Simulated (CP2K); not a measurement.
# C2H7B2FO (SMILES CB(C)B(O)F): GFN2-xTB

What is the vertical ionisation energy of C2H7B2FO at GFN2-xTB? 

The results are computed with CP2K 2026.2.

1 further run of the same task is left out (set aside as unsound or not needed).

### 1 The system as given

C2H7B2FO has 13 atoms, charge 0, and is taken as a singlet. SMILES: `CB(C)B(O)F`. Geometry: relaxed at GFN2-xTB. This is one conformer, not always the lowest.

Bond lengths: C1–B2 1.579 Å, B2–C3 1.579 Å, B2–B4 1.683 Å, B4–O5 1.338 Å, B4–F6 1.360 Å, C1–H7 1.088 Å, C1–H8 1.091 Å, C1–H9 1.088 Å, C3–H10 1.088 Å, C3–H11 1.087 Å, C3–H12 1.091 Å, O5–H13 0.961 Å. Some angles: C1–B2–C3 117.9°, C1–B2–B4 121.2°, C3–B2–B4 120.9°, B2–B4–O5 123.8°, B2–B4–F6 121.2°, O5–B4–F6 114.9°, B2–C1–H7 113.6°, B2–C1–H8 107.6°, B2–C1–H9 114.0°, B2–C3–H10 113.6°.

### 2 Energy and gradient at GFN2-xTB

File molecule.xyz:

```xyz
13

C     -0.492300    -1.498670     0.567030
B      0.106890    -0.143390     0.022830
C      1.419900    -0.215270    -0.850640
B     -0.621110     1.334180     0.370580
O     -1.545400     1.910500    -0.406400
F     -0.293490     2.035660     1.488910
H     -1.579160    -1.511650     0.603380
H     -0.156530    -1.616400     1.598580
H     -0.155450    -2.379920     0.026050
H      2.108750     0.607040    -0.669700
H      1.967980    -1.149630    -0.754620
H      1.121420    -0.128890    -1.896510
H     -1.881490     2.756440    -0.099490
```

File gas.inp:

```
&GLOBAL
  PROJECT_NAME gas
  RUN_TYPE ENERGY_FORCE
  PRINT_LEVEL MEDIUM
&END GLOBAL

&FORCE_EVAL
  METHOD QS
  &DFT
    # Quickstep
    &QS
      METHOD XTB
      EPS_DEFAULT 1.0E-10
      &XTB
        GFN_TYPE TBLITE
        &TBLITE
          METHOD GFN2
        &END TBLITE
        CHECK_ATOMIC_CHARGES F
      &END XTB
    &END QS
    # isolated system
    &POISSON
      PERIODIC NONE
      POISSON_SOLVER ANALYTIC
    &END POISSON
    # SCF settings
    &SCF
      SCF_GUESS ATOMIC
      EPS_SCF 1.0E-07
      MAX_SCF 150
      ADDED_MOS 8
      &DIAGONALIZATION
        ALGORITHM STANDARD
      &END DIAGONALIZATION
      &MIXING
        METHOD DIRECT_P_MIXING
        ALPHA 0.4
      &END MIXING
      &SMEAR ON
        METHOD FERMI_DIRAC
        ELECTRONIC_TEMPERATURE [K] 300
      &END SMEAR
    &END SCF
    # extra output
    &PRINT
      &MOMENTS
        PERIODIC F
        REFERENCE COM
        MAX_MOMENT 1
      &END MOMENTS
      &MO ON
        ENERGIES T
        OCCUPATION_NUMBERS T
        NDIGITS 6
        &EACH
          QS_SCF 0
        &END EACH
        ADD_LAST NUMERIC
      &END MO
      &HIRSHFELD OFF
      &END HIRSHFELD
    &END PRINT
  &END DFT
  &SUBSYS
    # box in angstrom
    &CELL
      ABC 12 13.1 11.5
      PERIODIC NONE
    &END CELL
    &TOPOLOGY
      COORD_FILE_NAME molecule.xyz
      COORD_FILE_FORMAT XYZ
      &CENTER_COORDINATES
      &END CENTER_COORDINATES
    &END TOPOLOGY
  &END SUBSYS
  # extra output
  &PRINT
    &FORCES ON
    &END FORCES
  &END PRINT
&END FORCE_EVAL
```

Launch:

```sh
OMP_NUM_THREADS=1 cp2k.psmp -i gas.inp -o gas.out
```

Output:

```text
CP2K| version string:                                       CP2K version 2026.2
[...]
 GLOBAL| Method name                                                        CP2K
[...]
 GLOBAL| Run type                                                   ENERGY_FORCE
[...]
                             - Atoms:                                         13
[...]
                             - Spherical basis functions:                     31
[...]
 Number of electrons:                                                         34
[...]
  *** SCF run converged in    17 steps ***
[...]
  Fermi energy:                                                -0.27054963988882
[...]
 TB_DIPOLE| Moment [Debye]         -0.24175752      -0.60623223      -0.92129907
 TB_DIPOLE| Derivative [a.u.]       0.00000000       0.00000000       0.00000000
[...]
 ENERGY| Total FORCE_EVAL ( QS ) energy [hartree]            -19.181180455840011
 FORCES| Atomic forces [hartree/bohr]
 FORCES|   Atom     x               y               z               |f|
 FORCES|      1  1.36439361E-05  3.82529015E-05 -4.79314627E-05   6.28240924E-05
 FORCES|      2  4.21993705E-05 -6.31918497E-05  3.92087324E-05   8.55062655E-05
 FORCES|      3 -3.82426927E-05  9.55013593E-05 -3.35816937E-05   1.08216188E-04
 FORCES|      4 -9.86004557E-05  1.33106454E-04 -3.87081224E-05   1.70110837E-04
 FORCES|      5  8.25929503E-05  1.40880953E-04  1.62832324E-04   2.30615273E-04
 FORCES|      6 -5.17104965E-05 -4.93189189E-05 -6.38086769E-05   9.58012445E-05
 FORCES|      7 -7.32377525E-05  2.03413639E-06 -1.74566454E-05   7.53169342E-05
 FORCES|      8  2.98728266E-05  4.29432407E-05  9.97379695E-05   1.12624022E-04
 FORCES|      9  4.29411603E-05 -5.05431485E-05 -3.14375523E-05   7.33953187E-05
 FORCES|     10 -9.56309623E-06  4.47065327E-06  4.05784699E-05   4.19291279E-05
 FORCES|     11  1.13130421E-06 -8.10477600E-05  8.41853136E-06   8.14916616E-05
 FORCES|     12 -4.46041519E-06 -1.38579046E-05 -6.84119064E-05   6.99437328E-05
 FORCES|     13  6.34333609E-05 -1.99230117E-04 -4.94399674E-05   2.14850509E-04
[...]
```

Run time: 0.44 s. Hardware: 1 thread of Arm Neoverse N1, shared host; peak memory 0.14 GiB.

### 3 The doublet cation, same level

molecule.xyz is that of step 2.

File qs.inp:

```
&GLOBAL
 PROJECT_NAME qs
 RUN_TYPE ENERGY_FORCE
 PRINT_LEVEL MEDIUM
&END
&FORCE_EVAL
 METHOD QUICKSTEP
 &DFT
  CHARGE 1
  MULTIPLICITY 2
  SPIN_POLARIZED T
  # Quickstep
  &QS
   METHOD XTB
   EPS_DEFAULT 1.0E-10
   &XTB
    GFN_TYPE TBLITE
    &TBLITE
     METHOD GFN2
    &END
    CHECK_ATOMIC_CHARGES F
   &END
  &END
  # no periodic images
  &POISSON
   PERIODIC NONE
   POISSON_SOLVER ANALYTIC
  &END
  # SCF settings
  &SCF
   SCF_GUESS ATOMIC
   EPS_SCF 1.0E-07
   MAX_SCF 150
   ADDED_MOS 4
   &DIAGONALIZATION
    ALGORITHM STANDARD
   &END
   &MIXING
    METHOD DIRECT_P_MIXING
    ALPHA 0.4
   &END
   &SMEAR ON
    METHOD FERMI_DIRAC
    ELECTRONIC_TEMPERATURE [K] 300
   &END
  &END
  # extra output
  &PRINT
   &MOMENTS
    PERIODIC F
    REFERENCE COM
    MAX_MOMENT 1
   &END
   &MO ON
    ENERGIES T
    OCCUPATION_NUMBERS T
    NDIGITS 6
    &EACH
     QS_SCF 0
    &END
    ADD_LAST NUMERIC
   &END
   &HIRSHFELD OFF
   &END
  &END
 &END
 &SUBSYS
  &CELL
   ABC 12 13.1 11.5
   PERIODIC NONE
  &END
  &TOPOLOGY
   COORD_FILE_NAME molecule.xyz
   COORD_FILE_FORMAT XYZ
   &CENTER_COORDINATES
   &END
  &END
 &END
 &PRINT
  &FORCES ON
  &END
 &END
&END
```

Launch:

```sh
OMP_NUM_THREADS=1 cp2k.psmp qs.inp > qs.out
```

Output:

```text
CP2K| version string:                                       CP2K version 2026.2
[...]
 GLOBAL| Method name                                                        CP2K
[...]
 GLOBAL| Run type                                                   ENERGY_FORCE
[...]
                             - Atoms:                                         13
[...]
                             - Spherical basis functions:                     31
[...]
 Number of electrons:                                                         17
[...]
  *** SCF run converged in    20 steps ***
[...]
  Fermi energy:                                                -0.60851851076631
[...]
 TB_DIPOLE| Moment [Debye]          0.96940224      -3.36214027      -1.78201808
 TB_DIPOLE| Derivative [a.u.]       0.00000000       0.00000000       0.00000000
[...]
 ENERGY| Total FORCE_EVAL ( QS ) energy [hartree]            -18.686550096755457
 FORCES| Atomic forces [hartree/bohr]
 FORCES|   Atom     x               y               z               |f|
 FORCES|      1 -7.14197105E-03  2.28739854E-02  4.94329167E-03   2.44675927E-02
 FORCES|      2  2.32145430E-02 -4.54195923E-02 -9.68221839E-03   5.19191653E-02
 FORCES|      3 -1.40468338E-02  1.98790172E-02  4.80667515E-03   2.48111465E-02
 FORCES|      4 -2.54165647E-02  4.75739914E-02  8.17419186E-03   5.45536785E-02
 FORCES|      5  2.29946337E-02 -2.38264382E-02  1.04267281E-02   3.47155440E-02
 FORCES|      6  3.77683136E-03 -2.34476592E-02 -1.63136294E-02   2.88130470E-02
 FORCES|      7 -2.26486357E-03 -3.99146075E-03  1.52424922E-03   4.83577311E-03
 FORCES|      8 -7.01909303E-04  3.72652747E-04  2.84019229E-03   2.94927771E-03
 FORCES|      9  5.54277529E-04  2.32565650E-03 -5.25644777E-03   5.77461210E-03
 FORCES|     10  4.05129323E-03  1.38008410E-04 -2.38653084E-03   4.70399326E-03
 FORCES|     11 -1.41007536E-03 -1.28656737E-03  5.36964127E-03   5.69882580E-03
 FORCES|     12 -8.33454640E-05  1.61798060E-03 -2.37946506E-03   2.87865622E-03
 FORCES|     13 -3.52601557E-03  3.19042545E-03 -2.06667815E-03   5.18485862E-03
[...]
```

It took 0.51 s on 1 thread of Arm Neoverse N1, shared host; peak memory 0.14 GiB.

### 4 What came out

Level: GFN2-xTB.

| quantity | value |
| --- | --- |
| singlet C2H7B2FO: total energy | -19.18118 Eh |
| singlet C2H7B2FO: dipole moment (from atomic charges alone) | 1.13 D |
| singlet C2H7B2FO: HOMO energy | -10.42 eV |
| singlet C2H7B2FO: LUMO energy | -6.48 eV |
| singlet C2H7B2FO: HOMO–LUMO gap | 3.94 eV |
| singlet C2H7B2FO: largest force on an atom | 0.012 eV/Å |
| doublet cation: total energy | -18.68655 Eh |
| doublet cation: HOMO energy (highest over α and β) | -16.67 eV |
| doublet cation: LUMO energy (lowest over α and β) | -16.45 eV |
| doublet cation: largest force on an atom | 2.805 eV/Å |
| vertical ionisation energy (to the doublet cation) | 13.460 eV |

The vertical ionisation energy comes to 13.46 eV (310 kcal/mol). No empirical shift is applied, and without it xTB methods put this difference several eV too high. The dipole (singlet C2H7B2FO) comes from point charges on the atoms alone, without atomic dipoles, so it is partial.
